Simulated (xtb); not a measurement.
# SnGeH6O (SMILES [OH][GeH2][SnH3]): GFN1-xTB

Aim: a geometry optimisation of SnGeH6O. 

Program for the calculation: xtb 6.7.1.

2 further runs of the same task are left out: 2 set aside as unsound or not needed.

### Step 1. The molecule

The species is SnGeH6O (9 atoms), meant as a singlet with charge 0. As SMILES, `[OH][GeH2][SnH3]`. All atoms were displaced at random from a relaxed shape. The run starts from this shape.

Bond lengths: O1–Ge2 1.925 Å, Ge2–Sn3 2.567 Å, O1–H4 0.866 Å, Ge2–H5 1.573 Å, Ge2–H6 1.406 Å, Sn3–H7 1.613 Å, Sn3–H8 1.684 Å, Sn3–H9 1.651 Å. Some angles: O1–Ge2–Sn3 108.9°, O1–Ge2–H5 99.8°, O1–Ge2–H6 97.4°, Sn3–Ge2–H5 107.1°, Sn3–Ge2–H6 123.1°, Ge2–O1–H4 114.5°, Ge2–Sn3–H7 116.1°, Ge2–Sn3–H8 111.8°, Ge2–Sn3–H9 116.1°, H5–Ge2–H6 117.0°.

### Step 2. A geometry optimisation at GFN1-xTB

The input, detailed.inp:

```
$chrg 0
$spin 0
$end
```

The input, struc.xyz:

```xyz
9
start
O     -1.92114000     0.70092000    -1.02706000
Ge    -0.18470000     1.13844000    -0.31966000
Sn     0.80680000    -0.94986000     0.79575000
H     -1.96802000    -0.07586000    -1.40791000
H      0.60189000     1.36284000    -1.66345000
H     -0.56467000     2.28598000     0.39781000
H      0.91266000    -2.26679000    -0.13036000
H      2.42382000    -0.72856000     1.21240000
H      0.01183000    -1.50614000     2.13164000
```

Command:

```
$ xtb struc.xyz --opt loose --gfn 1 --input detailed.inp | tee struc.out
```

Output:

```text
* xtb version 6.7.1
[...]
          :  # basis functions                  36          :
[...]
          :  # electrons                        20          :
[...]
          :  Hamiltonian                  GFN1-xTB          :
[...]
          :  net charge                          0          :
          :  unpaired electrons                  0          :
[...]
   *** convergence criteria satisfied after 11 iterations ***
[...]
   *** GEOMETRY OPTIMIZATION CONVERGED AFTER 9 ITERATIONS ***
[...]
   *** convergence criteria satisfied after 3 iterations ***
[...]
         ::                     SUMMARY                     ::
         :::::::::::::::::::::::::::::::::::::::::::::::::::::
         :: total energy             -12.115842008168 Eh    ::
         :: gradient norm              0.001421586763 Eh/a0 ::
         :: HOMO-LUMO gap              5.494140283589 eV    ::
         ::.................................................::
         :: SCC energy               -12.172998014869 Eh    ::
         :: -> electrostatic           0.058721900335 Eh    ::
         :: repulsion energy           0.059699100922 Eh    ::
         :: dispersion energy         -0.002543094221 Eh    ::
         :: halogen bond corr.         0.000000000000 Eh    ::
         :: add. restraining           0.000000000000 Eh    ::
         :: total charge              -0.000000000000 e     ::
         :::::::::::::::::::::::::::::::::::::::::::::::::::::
[...]
        10        2.0000           -0.4303650             -11.7108 (HOMO)
        11                         -0.2284591              -6.2167 (LUMO)
[...]
     #   Z sym  total        # sym  WBO       # sym  WBO       # sym  WBO
 ---------------------------------------------------------------------------
     1   8 O    2.117 --     2 Ge   1.182     4 H    0.861
     2  32 Ge   4.103 --     1 O    1.182     6 H    0.921     5 H    0.914
                             3 Sn   0.605     9 H    0.171     7 H    0.169
                             8 H    0.124
     3  50 Sn   2.806 --     8 H    0.734     7 H    0.722     9 H    0.718
                             2 Ge   0.605
     4   1 H    0.883 --     1 O    0.861
     5   1 H    1.000 --     2 Ge   0.914
     6   1 H    1.000 --     2 Ge   0.921
     7   1 H    1.002 --     3 Sn   0.722     2 Ge   0.169
     8   1 H    1.002 --     3 Sn   0.734     2 Ge   0.124
     9   1 H    1.002 --     3 Sn   0.718     2 Ge   0.171
 ---------------------------------------------------------------------------
[...]
          | TOTAL ENERGY              -12.115842008168 Eh   |
          | GRADIENT NORM               0.001421586763 Eh/α |
          | HOMO-LUMO GAP               5.494140283589 eV   |
           -------------------------------------------------
[...]
```

Standard error:

```text
normal termination of xtb
```

It also wrote xtbopt.xyz:

```text
9
 energy: -12.115842008168 gnorm: 0.001421586763 xtb: 6.7.1
O           -1.82089019669197        0.57905445723059       -0.94279368650268
Ge          -0.19912752347791        1.10766992118385       -0.45078551675688
Sn           0.87531497761616       -0.84230770463266        0.76281087967864
H           -1.94969973977765       -0.28184281021580       -1.33613964458834
H            0.54080975093660        1.54742972038049       -1.66179822043246
H           -0.49719492125732        2.27977607046565        0.39780420476344
H            0.82458593113702       -2.20474143017418       -0.23074969530149
H            2.42862119805127       -0.90137677477475        1.38901355692909
H           -0.08394947653643       -1.32269144946265        2.06179812221115
```

Wall time 0.16 s (1 thread of Intel Xeon Platinum 8488C (Sapphire Rapids), shared host).

Step by step:

```
step  energy from the first frame kept (eV)
   0                                 0.0000
   1                                -0.5153
   2                                -0.4642
   3                                -0.6027
   4                                -0.6104
   5                                -0.6222
   6                                -0.6263
   7                                -0.6281
   8                                -0.6285
```

After the run. Bond lengths: O1–Ge2 1.775 Å, Ge2–Sn3 2.536 Å, O1–H4 0.955 Å, Ge2–H5 1.486 Å, Ge2–H6 1.477 Å, Sn3–H7 1.687 Å, Sn3–H8 1.676 Å, Sn3–H9 1.685 Å. Some angles: O1–Ge2–Sn3 106.9°, O1–Ge2–H5 108.5°, O1–Ge2–H6 102.2°, Sn3–Ge2–H5 114.0°, Sn3–Ge2–H6 114.9°, Ge2–O1–H4 120.4°, Ge2–Sn3–H7 109.1°, Ge2–Sn3–H8 126.8°, Ge2–Sn3–H9 110.3°, H5–Ge2–H6 109.5°.

### Step 3. What came out

At GFN1-xTB:

```
               quantity         value
total energy at the end  -12.11584 Eh
          dipole moment        1.48 D
            HOMO energy     -11.71 eV
            LUMO energy      -6.22 eV
          HOMO–LUMO gap       5.49 eV
      dispersion energy  -6.68 kJ/mol
```

In words: At the final geometry: Bond lengths: O1–Ge2 1.775 Å, Ge2–Sn3 2.536 Å, O1–H4 0.955 Å, Ge2–H5 1.486 Å, Ge2–H6 1.477 Å, Sn3–H7 1.687 Å, Sn3–H8 1.676 Å, Sn3–H9 1.685 Å. Some angles: O1–Ge2–Sn3 106.9°, O1–Ge2–H5 108.5°, O1–Ge2–H6 102.2°, Sn3–Ge2–H5 114.0°, Sn3–Ge2–H6 114.9°, Ge2–O1–H4 120.4°, Ge2–Sn3–H7 109.1°, Ge2–Sn3–H8 126.8°, Ge2–Sn3–H9 110.3°, H5–Ge2–H6 109.5°. The optimisation took 9 steps and changed the energy by -0.629 eV.
